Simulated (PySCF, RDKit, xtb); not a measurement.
# Which structure has the formula C2H2NSi+?, part 2 of 4

Task: start from the formula C2H2NSi+ (charge +1), draw up candidate structures, narrow them down in stages, and characterise the one that lies lowest at 298.15 K.

xtb, the unnamed code and PySCF; isolated molecules.

### 5 A second relaxation of flagged starts

The search flagged some starts as rearranged, broken or without a Lewis structure after GFN2-xTB; these are relaxed at r2SCAN-D4/def2-SVP instead (label ending in r). The first, c028ar:

input.xyz reads:

```xyz
6

C     -3.056683     2.087008    -0.985433
C     -3.407837     1.478145     0.201495
N     -2.174865     1.560072     0.770478
Si    -1.466780     2.418116    -0.415319
H     -3.609089     2.213232    -1.859804
H     -2.283887     1.967369     1.702077
```

calc.py reads:

```python
from pyscf import gto, dft
from pyscf.geomopt.geometric_solver import kernel as optimise

mol = gto.Mole()
mol.atom = 'input.xyz'
mol.basis = 'def2-svp'
mol.verbose = 3
mol.max_memory = 3720
mol.charge = 1
mol.build()

myscf = dft.RKS(mol, xc='r2scan')
myscf = myscf.density_fit(auxbasis='def2-universal-jkfit')
myscf.disp = 'd4'
myscf.grids.level = 3
myscf.max_cycle = 100
myscf.conv_tol = 1e-09
converged, mol_eq = optimise(myscf, maxsteps=120, convergence_set='GAU')
print('converged:', converged)
print(mol_eq.tostring())

myscf.reset(mol_eq)
mol = mol_eq
myscf.kernel()
if not myscf.converged:
    myscf = myscf.newton().run(myscf.mo_coeff, myscf.mo_occ)
e_final = myscf.e_tot
print('E(%s) = %.9f' % ('R2SCAN', e_final))
```

Started as:

```bash
$ OMP_NUM_THREADS=2 python calc.py
```

Standard output:

```text
#|     Arguments passed to driver run_optimizer():      |#
convergence_set           GAU
maxiter                   120
----------------------------------------------------------
Custom engine selected.
Bonds will be generated from interatomic distances less than 1.20 times sum of covalent radii
18 internal coordinates being used (instead of 18 Cartesians)
Internal coordinate system (atoms numbered from 1):
Distance 1-2
Distance 1-4
Distance 1-5
Distance 2-3
Distance 2-4
Distance 3-4
Distance 3-6
Angle 2-1-5
Angle 4-1-5
Angle 1-2-4
Angle 3-2-4
Angle 2-3-4
Angle 2-3-6
Angle 4-3-6
Angle 1-4-3
Angle 2-4-3
Out-of-Plane 1-2-4-5
Out-of-Plane 2-1-3-4
Out-of-Plane 4-1-2-3
Dihedral 4-1-2-3
Dihedral 5-1-2-3
Dihedral 5-1-2-4
Dihedral 2-1-4-3
Dihedral 5-1-4-2
Dihedral 5-1-4-3
Dihedral 1-2-3-4
Dihedral 1-2-3-6
Dihedral 4-2-3-6
Dihedral 1-2-4-3
Dihedral 3-2-4-1
Dihedral 2-3-4-1
Dihedral 6-3-4-1
Dihedral 6-3-4-2
Translation-X 1-6
Translation-Y 1-6
Translation-Z 1-6
Rotation-A 1-6
Rotation-B 1-6
Rotation-C 1-6
> ===== Optimization Info: ====
> Job type: Energy minimization
> Maximum number of optimization cycles: 120
> Initial / maximum trust radius (Angstrom): 0.100 / 0.300
> Convergence Criteria:
> Will converge when all 5 criteria are reached:
>  |Delta-E| < 1.00e-06
>  RMS-Grad  < 3.00e-04
>  Max-Grad  < 4.50e-04
>  RMS-Disp  < 1.20e-03
>  Max-Disp  < 1.80e-03
> === End Optimization Info ===

Geometry optimization cycle 1
Cartesian coordinates (Angstrom)
 Atom        New coordinates             dX        dY        dZ
   C  -3.056683   2.087008  -0.985433    0.000000  0.000000  0.000000
   C  -3.407837   1.478145   0.201495    0.000000 -0.000000  0.000000
   N  -2.174865   1.560072   0.770478    0.000000  0.000000  0.000000
  Si  -1.466780   2.418116  -0.415319    0.000000  0.000000  0.000000
   H  -3.609089   2.213232  -1.859804    0.000000  0.000000  0.000000
   H  -2.283887   1.967369   1.702077    0.000000  0.000000  0.000000

WARN: Mole.unit (angstrom) is changed to Bohr

converged SCF energy = -420.856942164192
--------------- DFRKS_Scanner gradients ---------------
         x                y                z
0 C     0.1251146976     0.0057327146     0.0686851262
1 C    -0.0869438385    -0.0555872184     0.0744569730
2 N     0.0146100187     0.0775284670    -0.2083618175
3 Si    -0.0545130743    -0.0426491131     0.0445292577
4 H     0.0196794121    -0.0000974700     0.0385373149
5 H    -0.0179724913     0.0149543358    -0.0175897492
----------------------------------------------
cycle 1: E = -420.856942164  dE = -420.857  norm(grad) = 0.309415
Step    0 : Gradient = 1.263e-01/2.228e-01 (rms/max) Energy = -420.8569421642
Hessian Eigenvalues: 2.36937e-02 2.75696e-02 4.68978e-02 ... 4.39303e-01 4.55804e-01 4.83641e-01

Geometry optimization cycle 2
Cartesian coordinates (Angstrom)
 Atom        New coordinates             dX        dY        dZ
   C  -3.102672   2.099599  -1.075085   -0.045989  0.012591 -0.089652
   C  -3.345522   1.525653   0.173067    0.062315  0.047508 -0.028428
   N  -2.151758   1.541383   0.873487    0.023107 -0.018689  0.103009
  Si  -1.454126   2.416921  -0.412754    0.012654 -0.001195  0.002565
   H  -3.684804   2.207393  -1.963551   -0.075715 -0.005839 -0.103747
   H  -2.260104   1.933717   1.816758    0.023783 -0.033652  0.114681
converged SCF energy = -420.930578894365
--------------- DFRKS_Scanner gradients ---------------
         x                y                z
0 C     0.0657725306     0.0202325680    -0.0124789221
1 C    -0.0897689983    -0.0530232231     0.0708742415
2 N     0.0345133311     0.0344611562    -0.0913494638
3 Si    -0.0064911032    -0.0127029202     0.0219528922
4 H     0.0064304842     0.0010397838     0.0181558509
5 H    -0.0102422166     0.0099378488    -0.0068741272
----------------------------------------------
cycle 2: E = -420.930578894  dE = -0.0736367  norm(grad) = 0.181152
Step    1 : Displace = 1.003e-01/1.284e-01 (rms/max) Trust = 1.000e-01 (=) Grad = 7.396e-02/1.261e-01 (rms/max) E (change) = -420.9305788944 (-7.364e-02) Quality = 0.887
Hessian Eigenvalues: 2.37042e-02 2.75775e-02 4.69754e-02 ... 4.39299e-01 4.83029e-01 6.18835e-01

[... 9 lines left out ...]
converged SCF energy = -420.971777887217
[... 22 lines left out ...]
converged SCF energy = -420.977595702916
[... 22 lines left out ...]
converged SCF energy = -420.979692758247
[... 22 lines left out ...]
converged SCF energy = -420.980280292336
[... 22 lines left out ...]
converged SCF energy = -420.980401995573
[... 22 lines left out ...]
converged SCF energy = -420.980485095729
[... 22 lines left out ...]
converged SCF energy = -420.980593836403
[... 22 lines left out ...]
converged SCF energy = -420.980655997649
[... 22 lines left out ...]
converged SCF energy = -420.980708763922
[... 22 lines left out ...]
converged SCF energy = -420.980738890015
[... 22 lines left out ...]
converged SCF energy = -420.980759588138
[... 22 lines left out ...]
converged SCF energy = -420.98077285658
[... 13 lines left out ...]
Geometry optimization cycle 15
Cartesian coordinates (Angstrom)
 Atom        New coordinates             dX        dY        dZ
   C  -3.161250   2.177598  -1.147521    0.005856 -0.000894 -0.002638
   C  -3.102175   1.666976   0.049533    0.004944 -0.002811 -0.002886
   N  -2.194057   1.456817   0.941434    0.001958 -0.006992 -0.001697
  Si  -1.366659   2.456377  -0.553610    0.005014  0.000421 -0.004686
   H  -3.727813   2.165928  -2.078210    0.004487  0.004871 -0.001882
   H  -2.280362   1.798407   1.907182    0.000315 -0.005969 -0.002158
converged SCF energy = -420.980779298062
--------------- DFRKS_Scanner gradients ---------------
         x                y                z
0 C     0.0000920025     0.0003105193    -0.0001678630
1 C    -0.0000276075    -0.0003449977     0.0001609427
2 N    -0.0003100949     0.0004426384     0.0000772906
3 Si    -0.0000087864    -0.0000708465    -0.0000514216
4 H    -0.0000100851    -0.0000963524     0.0000170699
5 H     0.0001834803    -0.0001790016    -0.0000034699
----------------------------------------------
cycle 15: E = -420.980779298  dE = -6.44148e-06  norm(grad) = 0.000812373
Step   14 : Displace = 2.810e-03/4.523e-03 (rms/max) Trust = 3.000e-01 (=) Grad = 3.317e-04/5.460e-04 (rms/max) E (change) = -420.9807792981 (-6.441e-06) Quality = 1.266
Hessian Eigenvalues: 6.14795e-03 8.56004e-03 2.56213e-02 ... 4.40733e-01 5.06103e-01 6.81160e-01

Geometry optimization cycle 16
Cartesian coordinates (Angstrom)
 Atom        New coordinates             dX        dY        dZ
   C  -3.156810   2.176743  -1.149068    0.004440 -0.000855 -0.001547
   C  -3.097664   1.664164   0.047184    0.004511 -0.002811 -0.002350
   N  -2.191291   1.450303   0.939632    0.002766 -0.006514 -0.001803
  Si  -1.362573   2.455980  -0.556298    0.004086 -0.000397 -0.002688
   H  -3.724529   2.169626  -2.079117    0.003284  0.003698 -0.000907
   H  -2.280127   1.794254   1.904481    0.000234 -0.004153 -0.002702
converged SCF energy = -420.980781508858
--------------- DFRKS_Scanner gradients ---------------
         x                y                z
0 C    -0.0000178715     0.0001420864    -0.0000884404
1 C    -0.0001937345    -0.0001651232     0.0000950809
2 N    -0.0000711476     0.0001605429     0.0002630371
3 Si     0.0001328934     0.0000655419    -0.0002146818
4 H     0.0000285092    -0.0000289808    -0.0000253153
5 H     0.0000378706    -0.0001119539     0.0000051365
----------------------------------------------
cycle 16: E = -420.980781509  dE = -2.2108e-06  norm(grad) = 0.000535281
Step   15 : Displace = 2.219e-03/2.878e-03 (rms/max) Trust = 3.000e-01 (=) Grad = 2.185e-04/3.163e-04 (rms/max) E (change) = -420.9807815089 (-2.211e-06) Quality = 0.941
Hessian Eigenvalues: 5.01312e-03 8.54357e-03 2.47218e-02 ... 4.39063e-01 5.10437e-01 6.78684e-01

Geometry optimization cycle 17
Cartesian coordinates (Angstrom)
 Atom        New coordinates             dX        dY        dZ
   C  -3.153699   2.175608  -1.149980    0.003111 -0.001135 -0.000912
   C  -3.094290   1.661660   0.045486    0.003374 -0.002504 -0.001698
   N  -2.188532   1.445416   0.937990    0.002759 -0.004887 -0.001641
  Si  -1.359695   2.454981  -0.556958    0.002878 -0.000999 -0.000660
   H  -3.722389   2.171963  -2.079446    0.002140  0.002337 -0.000329
   H  -2.279092   1.791052   1.902215    0.001036 -0.003201 -0.002265
converged SCF energy = -420.98078190866
--------------- DFRKS_Scanner gradients ---------------
         x                y                z
0 C    -0.0000380508     0.0000140397     0.0000061160
1 C    -0.0001590613     0.0000111061     0.0000243493
2 N     0.0000572071    -0.0000196268     0.0002299905
3 Si     0.0000935939     0.0000824734    -0.0002154194
4 H     0.0000299120     0.0000064531    -0.0000218064
5 H    -0.0000675655    -0.0000316727     0.0000117225
----------------------------------------------
cycle 17: E = -420.980781909  dE = -3.99802e-07  norm(grad) = 0.000391583
Step   16 : Displace = 1.402e-03/2.168e-03 (rms/max) Trust = 3.000e-01 (=) Grad = 1.599e-04/2.489e-04 (rms/max) E (change) = -420.9807819087 (-3.998e-07) Quality = 0.384
Hessian Eigenvalues: 4.09655e-03 8.88357e-03 2.22549e-02 ... 4.39268e-01 5.13541e-01 6.63881e-01

Geometry optimization cycle 18
Cartesian coordinates (Angstrom)
 Atom        New coordinates             dX        dY        dZ
   C  -3.150681   2.174007  -1.150821    0.003018 -0.001600 -0.000841
   C  -3.091082   1.658746   0.043825    0.003208 -0.002914 -0.001660
   N  -2.185285   1.440690   0.936058    0.003247 -0.004726 -0.001933
  Si  -1.356890   2.453394  -0.556505    0.002805 -0.001587  0.000453
   H  -3.720233   2.173797  -2.079758    0.002156  0.001835 -0.000312
   H  -2.276709   1.787051   1.900039    0.002382 -0.004001 -0.002177
converged SCF energy = -420.980781768471
--------------- DFRKS_Scanner gradients ---------------
         x                y                z
0 C    -0.0000124533    -0.0000878184     0.0000613597
1 C    -0.0000596877     0.0001414510    -0.0000080394
2 N     0.0000998444    -0.0001268132     0.0001056747
3 Si     0.0000075149     0.0000588430    -0.0001338991
4 H     0.0000012496     0.0000326510    -0.0000086376
5 H    -0.0001198625     0.0000454278     0.0000173215
----------------------------------------------
cycle 18: E = -420.980781768  dE = 1.40189e-07  norm(grad) = 0.000334375
Step   17 : Displace = 1.099e-03/1.637e-03 (rms/max) Trust = 3.000e-01 (=) Grad = 1.365e-04/1.929e-04 (rms/max) E (change) = -420.9807817685 (+1.402e-07) Quality = -0.178
Hessian Eigenvalues: 4.09655e-03 8.88357e-03 2.22549e-02 ... 4.39268e-01 5.13541e-01 6.63881e-01
Converged! =D

converged: True
C          -3.15068062        2.17400731       -1.15082069
C          -3.09108224        1.65874607        0.04382520
N          -2.18528520        1.44068991        0.93605771
Si         -1.35689035        2.45339434       -0.55650481
H          -3.72023332        2.17379703       -2.07975768
H          -2.27670925        1.78705144        1.90003854
converged SCF energy = -420.980781768413
E(R2SCAN) = -420.980781768
```

Run time: 53 s. Hardware: 2 threads of AMD EPYC 9R45 (Zen 5), shared host; peak memory 0.72 GiB.

Energies at r2SCAN-D4/def2-SVP after that relaxation, from the lowest structure of the screen (which was not relaxed at this level):

| label | SMILES | spin | energy (kcal/mol) |
| --- | --- | --- | --- |
| c028ar | [CH]1[C]2[NH][Si]12 ‡ | singlet | 25.9 |

‡ marks the bonded skeleton alone, with all bonds drawn single: no Lewis structure was assigned that passes a check against the bond lengths.

(Continued in part 3 of 4.)
